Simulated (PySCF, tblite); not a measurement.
**C4H11BNP: geometry, infrared bands and NMR shifts**

Aim: predict the infrared bands and NMR shifts of C4H11BNP (`CC[P@H+](C)[BH2-]C#N`).

Computed with tblite 0.8.0 and PySCF 2.14.0, with density-fitted response routines of our own, on a single molecule in the gas phase. Atoms count from 0, in the outputs and in this text.

### Step 1. The molecule as given

18 atoms, charge 0, multiplicity 1; geometry from: force field or distance geometry start.

Bonds of the start (Å): C0–C1 1.53, C1–P2 1.82, P2–C3 1.82, P2–B4 1.90, B4–C5 1.55, C5–N6 1.16, C0–H7 1.12, C0–H8 1.11, C0–H9 1.11, C1–H10 1.12, C1–H11 1.10, P2–H12 1.41, C3–H13 1.10, C3–H14 1.12, C3–H15 1.12, B4–H16 1.19, B4–H17 1.18.

### Step 2. Geometry optimisation with GFN2-xTB

What the job is given:

```
{"job": {"kind": "relax", "xc": "GFN2-xTB", "basis": "xTB"}, "charge": 0, "multiplicity": 1}
C      2.222900     0.487300     0.379900
C      1.243000    -0.435200    -0.351000
P     -0.358600    -0.482500     0.501800
C     -1.436500    -1.689600    -0.326100
B     -1.212200     1.219900     0.470700
C     -1.265500     1.753000    -0.988400
N     -1.296000     2.154500    -2.075500
H      1.842400     1.538600     0.364500
H      3.206800     0.460200    -0.124800
H      2.342500     0.164800     1.439300
H      1.665700    -1.468900    -0.357000
H      1.106100    -0.101000    -1.386900
H     -0.186800    -0.865600     1.848700
H     -1.583600    -1.407600    -1.380300
H     -2.419500    -1.727300     0.201800
H     -0.958900    -2.695300    -0.261800
H     -2.319200     1.123700     0.887900
H     -0.601200     1.977100     1.145500
```

Launch:

```bash
$ OMP_NUM_THREADS=1 python probes_run.py task.json out
```

The driver reads the jobs from task.json and runs them one after another.

The program printed:

```text
step      E/eV     max force
  0    -566.00030    2.010
  1    -566.10667    3.110
  2    -566.12093    2.882
  3    -566.22253    0.600
  4    -566.25001    0.515
  5    -566.27804    0.539
  6    -566.28759    0.293
  7    -566.29607    0.206
  8    -566.30387    0.387
  9    -566.31199    0.463
 10    -566.31801    0.299
 11    -566.32252    0.149
 12    -566.32607    0.257
 13    -566.32925    0.240
 14    -566.33176    0.150
 15    -566.33385    0.099
 16    -566.33563    0.119
 17    -566.33706    0.157
 18    -566.33804    0.124
 19    -566.33877    0.078
 20    -566.33956    0.098
 21    -566.34059    0.103
 22    -566.34182    0.105
 23    -566.34306    0.113
 24    -566.34414    0.155
 25    -566.34507    0.138
 26    -566.34600    0.089
 27    -566.34699    0.107
 28    -566.34793    0.087
 29    -566.34865    0.092
 30    -566.34914    0.069
 31    -566.34955    0.075
 32    -566.35001    0.094
 33    -566.35053    0.082
 34    -566.35102    0.044
 35    -566.35143    0.046
 36    -566.35181    0.055
 37    -566.35224    0.077
 38    -566.35273    0.063
 39    -566.35316    0.085
 40    -566.35346    0.043
 41    -566.35367    0.036
 42    -566.35385    0.051
 43    -566.35404    0.041
 44    -566.35421    0.039
 45    -566.35435    0.022
 46    -566.35445    0.022
 47    -566.35455    0.024
 48    -566.35467    0.025
 49    -566.35478    0.025
 50    -566.35487    0.028
 51    -566.35496    0.032
 52    -566.35508    0.034
 53    -566.35526    0.049
 54    -566.35549    0.058
 55    -566.35571    0.051
 56    -566.35588    0.039
 57    -566.35604    0.048
 58    -566.35619    0.041
 59    -566.35632    0.027
 60    -566.35638    0.026
 61    -566.35641    0.017
 62    -566.35644    0.014
 63    -566.35647    0.018
 64    -566.35650    0.018
 65    -566.35653    0.016
 66    -566.35655    0.012
 67    -566.35657    0.010
 68    -566.35659    0.020
 69    -566.35661    0.020
 70    -566.35663    0.020
 71    -566.35666    0.013
 72    -566.35669    0.011
 73    -566.35672    0.024
 74    -566.35674    0.019
 75    -566.35676    0.018
 76    -566.35678    0.009
```

Along the way: (not every step is listed)

| step | energy from step 0 (eV) | largest force (eV/Å) |
| --- | --- | --- |
| 0 | 0.0000 | 2.0101 |
| 1 | -0.1064 | 3.1104 |
| 2 | -0.1206 | 2.8819 |
| 3 | -0.2222 | 0.6005 |
| 4 | -0.2497 | 0.5148 |
| 5 | -0.2777 | 0.5393 |
| 6 | -0.2873 | 0.2931 |
| 7 | -0.2958 | 0.2062 |
| 8 | -0.3036 | 0.3867 |
| 14 | -0.3315 | 0.1500 |
| 20 | -0.3393 | 0.0975 |
| 26 | -0.3457 | 0.0891 |
| 32 | -0.3497 | 0.0937 |
| 38 | -0.3524 | 0.0627 |
| 44 | -0.3539 | 0.0386 |
| 50 | -0.3546 | 0.0280 |
| 56 | -0.3556 | 0.0393 |
| 62 | -0.3561 | 0.0139 |
| 68 | -0.3563 | 0.0199 |
| 71 | -0.3564 | 0.0133 |
| 72 | -0.3564 | 0.0114 |
| 73 | -0.3564 | 0.0239 |
| 74 | -0.3564 | 0.0194 |
| 75 | -0.3565 | 0.0182 |
| 76 | -0.3565 | 0.0094 |

Distances of close pairs at the start and the end, largest changes first:

| bond | before (Å) | after (Å) | change (Å) |
| --- | --- | --- | --- |
| C0–H7 | 1.118 | 1.088 | -0.030 |
| C3–H14 | 1.116 | 1.089 | -0.027 |
| C3–H15 | 1.115 | 1.089 | -0.026 |
| C0–H9 | 1.114 | 1.089 | -0.025 |
| C1–H10 | 1.117 | 1.094 | -0.023 |
| C1–P2 | 1.815 | 1.836 | +0.021 |
| P2–B4 | 1.905 | 1.923 | +0.019 |
| C0–H8 | 1.106 | 1.088 | -0.018 |

The end geometry stands in the next job.

### Step 3. Vibrational analysis with GFN2-xTB

What the job is given:

```
{"job": {"kind": "ir", "xc": "GFN2-xTB", "basis": "xTB"}, "charge": 0, "multiplicity": 1}
C      2.219957     0.474628     0.383950
C      1.211230    -0.431707    -0.311512
P     -0.419172    -0.366769     0.531239
C     -1.394743    -1.634720    -0.347953
B     -1.274153     1.355979     0.556777
C     -1.254416     1.617023    -0.973981
N     -1.211718     1.762318    -2.113917
H      1.869957     1.504390     0.371496
H      3.183393     0.432550    -0.119487
H      2.358533     0.171187     1.420870
H      1.567712    -1.465147    -0.341476
H      1.044125    -0.093974    -1.339179
H     -0.121830    -1.035753     1.722921
H     -1.616041    -1.251673    -1.344788
H     -2.335072    -1.792126     0.178600
H     -0.854467    -2.576656    -0.427445
H     -2.377259     1.207457     0.979295
H     -0.604795     2.129310     1.162932
```

The program printed:

```text
mode    cm-1     km/mol
  1      36.6      2.51
  2      83.5      2.43
  3      89.7      8.59
  4     151.4      0.48
  5     167.1      0.15
  6     186.3      1.06
  7     192.8      0.51
  8     237.9      0.76
  9     310.9      3.13
 10     319.6      8.06
 11     406.5      0.66
 12     551.4      1.90
 13     675.0      5.14
 14     712.2      8.11
 15     728.1      1.82
 16     743.1     15.74
 17     784.6     46.88
 18     815.4     40.38
 19     837.3      7.02
 20     871.4     46.48
 21     911.2     41.07
 22     955.6     90.20
 23     978.3     80.17
 24    1013.8      8.39
 25    1022.2     29.07
 26    1074.6      7.66
 27    1164.4     31.25
 28    1214.3      3.02
 29    1255.3      2.35
 30    1317.3      8.81
 31    1407.5      4.97
 32    1421.0      2.88
 33    1431.6      1.12
 34    1433.7      6.07
 35    1490.6      4.16
 36    1492.8      5.79
 37    2247.6    311.97
 38    2339.5    145.02
 39    2451.6    137.52
 40    2465.3    128.49
 41    2939.2     18.06
 42    2945.6      7.79
 43    2992.7      1.16
 44    3000.9      6.78
 45    3008.0      7.07
 46    3017.4     26.33
 47    3034.0     28.99
 48    3041.9      9.68
```

The strongest bands and the atoms that carry them (share of the mass-weighted mode):

| cm⁻¹ | km/mol | atoms |
| --- | --- | --- |
| 785 | 46.9 | P2 34 %, C3 34 %, H13 11 % |
| 871 | 46.5 | H16 17 %, H14 15 %, H17 12 %, H15 11 % |
| 956 | 90.2 | H12 40 %, H13 19 %, C3 13 %, H15 12 % |
| 978 | 80.2 | B4 34 %, H17 29 %, H16 28 % |
| 2248 | 312.0 | H12 97 % |
| 2340 | 145.0 | C5 58 %, N6 42 % |
| 2452 | 137.5 | H16 93 % |
| 2465 | 128.5 | H17 93 % |

### Step 4. Shielding tensors: PBE0/pcSseg-1

Same as in step 3 but for these lines:

```diff
@@ -1,2 +1,2 @@
-{"job": {"kind": "ir", "xc": "GFN2-xTB", "basis": "xTB"}, "charge": 0, "multiplicity": 1}
+{"job": {"kind": "nmr", "xc": "PBE0", "basis": "pcSseg-1"}, "charge": 0, "multiplicity": 1}
 C      2.219957     0.474628     0.383950
```

Level: GIAO PBE0/pcSseg-1 NMR shielding, non-relativistic, gas phase.

The program printed:

```text
coarse grid: 14936 points
cycle   1  E = -579.4299094147  dE =  5.907e-01  |g| = 5.059e-01  |ddm| = 3.625e+00
cycle   2  E = -579.3855445111  dE =  4.436e-02  |g| = 7.002e-01  |ddm| = 1.158e+00
cycle   3  E = -579.4912020593  dE = -1.057e-01  |g| = 2.182e-01  |ddm| = 6.482e-01
cycle   4  E = -579.5020861148  dE = -1.088e-02  |g| = 3.760e-02  |ddm| = 1.724e-01
cycle   5  E = -579.5023758981  dE = -2.898e-04  |g| = 9.988e-03  |ddm| = 3.626e-02
cycle   6  E = -579.5024056471  dE = -2.975e-05  |g| = 2.024e-03  |ddm| = 1.451e-02
cycle   7  E = -579.5024066585  dE = -1.011e-06  |g| = 5.700e-04  |ddm| = 2.421e-03
final grid: 138056 points
cycle   8  E = -579.5424122758  dE = -3.941e-05  |g| = 8.181e-03  |ddm| = 3.140e-02
cycle   9  E = -579.5424098802  dE =  2.396e-06  |g| = 8.882e-03  |ddm| = 1.444e-02
cycle  10  E = -579.5424295868  dE = -1.971e-05  |g| = 7.362e-04  |ddm| = 7.547e-03
cycle  11  E = -579.5424296977  dE = -1.109e-07  |g| = 4.281e-04  |ddm| = 9.170e-04
cycle  12  E = -579.5424297350  dE = -3.735e-08  |g| = 1.258e-04  |ddm| = 3.179e-04
cycle  13  E = -579.5424297385  dE = -3.425e-09  |g| = 2.452e-05  |ddm| = 1.163e-04
cycle  14  E = -579.5424297386  dE = -1.571e-10  |g| = 6.518e-06  |ddm| = 3.084e-05
converged SCF energy = -579.5424297386

GIAO shielding tensors (ppm)
atom      isotropic    diamagn.    paramagn.     s11        s22        s33       span
  0 C      175.830     248.389     -72.559    167.738    172.060    187.691     19.953
  1 C      167.214     257.574     -90.360    151.912    168.018    181.714     29.802
  2 P      364.824     970.448    -605.624    326.547    369.714    398.210     71.663
  3 C      179.433     255.964     -76.531    164.523    181.498    192.276     27.753
  4 B      150.588     191.405     -40.817    145.436    149.429    156.899     11.463
  5 C       54.214     263.379    -209.164    -65.031    -61.194    288.868    353.899
  6 N      -67.160     340.087    -407.248   -258.690   -238.145    295.354    554.045
  7 H       30.109      30.805      -0.696     24.561     30.063     35.704     11.143
  8 H       30.193      28.763       1.430     25.107     27.049     38.422     13.316
  9 H       30.920      30.518       0.402     26.191     28.989     37.580     11.389
 10 H       30.090      33.620      -3.530     24.326     29.493     36.450     12.123
 11 H       29.245      35.236      -5.991     25.204     28.329     34.201      8.998
 12 H       27.225      32.241      -5.015     23.008     25.324     33.345     10.337
 13 H       29.562      32.609      -3.047     24.610     28.744     35.333     10.722
 14 H       30.429      30.246       0.183     25.326     27.273     38.688     13.362
 15 H       30.534      31.588      -1.054     25.185     28.430     37.987     12.801
 16 H       30.180      28.941       1.239     26.862     28.526     35.153      8.291
 17 H       30.030      29.188       0.842     27.061     28.559     34.471      7.410
```

Wall time 33 s (1 thread of Arm Neoverse V1, shared host); peak memory 0.82 GiB.

The references, computed at this level on geometries of the same kind, shield at (ppm): ¹H TMS 31.72, ¹³C TMS 186.9, ¹⁵N NH3 267.7, ³¹P H3PO4 318.4, ¹¹B BF3·OEt2 100.1. Their shielding less the atom's gives the shift. The references are single molecules in the gas phase, so shifts against H2O, NH3, PH3, H3PO4 or CFCl3 are not on the usual liquid scales and can be off by tens of ppm. Atoms listed in one row are averaged.

| atoms | environment | σ (ppm) | δ (ppm) | δ scaled to CDCl3 |
| --- | --- | --- | --- | --- |
| C5 | nitrile carbon | 54.2 | 132.7 | 127.6 |
| C1 | sp3 CH2 bonded to P | 167.2 | 19.7 | 17.3 |
| C0 | methyl carbon | 175.8 | 11.1 | 8.9 |
| C3 | methyl carbon bonded to P | 179.4 | 7.5 | 5.4 |
| H12 | hydrogen on a phosphorus bonded to 2 C, B | 27.23 | 4.49 | – |
| H11 | hydrogen on an sp3 CH2 bonded to P | 29.24 | 2.47 | 2.44 |
| H17 | hydrogen on a boron bonded to C, P | 30.03 | 1.69 | – |
| H10 | hydrogen on an sp3 CH2 bonded to P | 30.09 | 1.63 | 1.64 |
| H13, H14, H15 | hydrogen on a methyl carbon bonded to P | 30.18 | 1.54 | 1.56 |
| H16 | hydrogen on a boron bonded to C, P | 30.18 | 1.54 | – |
| H7, H8, H9 | hydrogen on a methyl carbon | 30.41 | 1.31 | 1.34 |
| P2 | phosphorus bonded to 2 C, B, H | 364.8 | -46.4 | – |
| B4 | boron bonded to C, P, 2 H | 150.6 | -50.5 | – |
| N6 | nitrile nitrogen | -67.2 | 334.9 | – |

The scaled column applies a straight-line fit of computed shieldings to shifts measured in CDCl3 (root-mean-square error 0.16 ppm for H, 1.9 ppm for C).

The run also stored atomic charges by several schemes (e):

| atoms | Mulliken | IAO | Hirshfeld | ESP fit |
| --- | --- | --- | --- | --- |
| C0 | -0.28 | -0.42 | -0.11 | -0.30 |
| C1 | -0.46 | -0.45 | -0.09 | -0.11 |
| P2 | 0.24 | 0.92 | 0.37 | 0.55 |
| C3 | -0.46 | -0.63 | -0.14 | -0.71 |
| B4 | -0.14 | -0.54 | -0.09 | -0.46 |
| C5 | -0.08 | 0.05 | 0.00 | 0.44 |
| N6 | -0.28 | -0.29 | -0.26 | -0.55 |

Mayer bond orders: C0–C1 1.05, C1–P2 0.97, P2–C3 1.02, P2–B4 0.77, B4–C5 0.84, C5–N6 2.92.

Orbitals, density, ELF and potential are computed afterwards from the orbital file.

Frontier orbitals at PBE0/pcSseg-1, with the share of their density that lies nearest to each atom:

| orbital | energy (eV) | lies on |
| --- | --- | --- |
| HOMO | -8.29 | N6 37 %; C5 19 %; H16, H17 about 16 % each |
| LUMO | -0.07 | H12 29 %; P2 22 %; N6 12 % |

ELF in a plane through or near 4 of the atoms.

Values, 10 rows by 14 columns:
```
0.00 0.00 0.00 0.00 0.00 0.00 0.00 0.00 0.00 0.00 0.00 0.00 0.00 0.00
0.00 0.00 0.00 0.00 0.00 0.00 0.00 0.00 0.00 0.00 0.00 0.00 0.00 0.00
0.00 0.00 0.00 0.00 0.00 0.00 0.22 0.21 0.17 0.05 0.01 0.00 0.00 0.00
0.00 0.00 0.00 0.42 0.98 0.24 0.15 0.47 0.60 0.30 0.08 0.00 0.00 0.00
0.00 0.00 0.07 0.38 0.96 0.70 0.08 0.72 0.52 0.07 0.01 0.00 0.00 0.00
0.00 0.00 0.64 0.86 0.11 0.89 0.87 0.15 0.70 0.30 0.26 0.06 0.00 0.00
0.00 0.00 0.08 0.19 0.08 0.69 0.67 0.29 0.74 0.35 0.91 0.60 0.00 0.00
0.00 0.00 0.00 0.00 0.02 0.96 0.76 0.04 0.99 0.91 0.16 0.04 0.00 0.00
0.00 0.00 0.00 0.00 0.00 0.01 0.00 0.01 0.88 0.65 0.01 0.00 0.00 0.00
0.00 0.00 0.00 0.00 0.00 0.00 0.00 0.00 0.00 0.00 0.00 0.00 0.00 0.00
```
The map spans 11.5 Å across and 9.9 Å up, centred on the molecule. Atoms in the plane (x, y in Å): C0 (-2.3, 0.0), C3 (1.7, -1.3), H7 (-2.2, 1.1), H15 (1.4, -2.4).

On the surface of density 0.002 e/bohr³ the electrostatic potential runs from -2.14 V near N6 to 1.55 V near H15.

### Step 5. What came out

```
                                                              quantity                                         value
                             strongest single infrared mode (GFN2-xTB)                         2248 cm⁻¹, 312 km/mol
                                          zero-point energy (GFN2-xTB)                                 88.6 kcal/mol
                                ¹³C shifts against TMS (PBE0/pcSseg-1)                    132.7, 19.7, 11.1, 7.5 ppm
¹H shifts against TMS (PBE0/pcSseg-1, means over atoms taken as alike)  4.49, 2.47, 1.69, 1.63, 1.54, 1.54, 1.31 ppm
                              ³¹P shifts against H3PO4 (PBE0/pcSseg-1)                                     -46.4 ppm
                           ¹¹B shifts against BF3·OEt2 (PBE0/pcSseg-1)                                     -50.5 ppm
                                ¹⁵N shifts against NH3 (PBE0/pcSseg-1)                                     334.9 ppm
                                 surface potential, least and greatest                            -2.14 V and 1.55 V
```

In words: Over 76 steps the energy fell by 0.356 eV; of the close pairs, C0–H7 changed most, 1.118 to 1.088 Å. All 48 modes are real, so the xTB geometry is a minimum. The strongest single mode, at 2248 cm⁻¹, moves mainly H12. Unscaled tight-binding wavenumbers are off by several per cent, some by more. Its intensities can rank the bands wrongly. At PBE0/pcSseg-1: The largest span, 554 ppm, is at N6, where the paramagnetic term is -407 ppm.
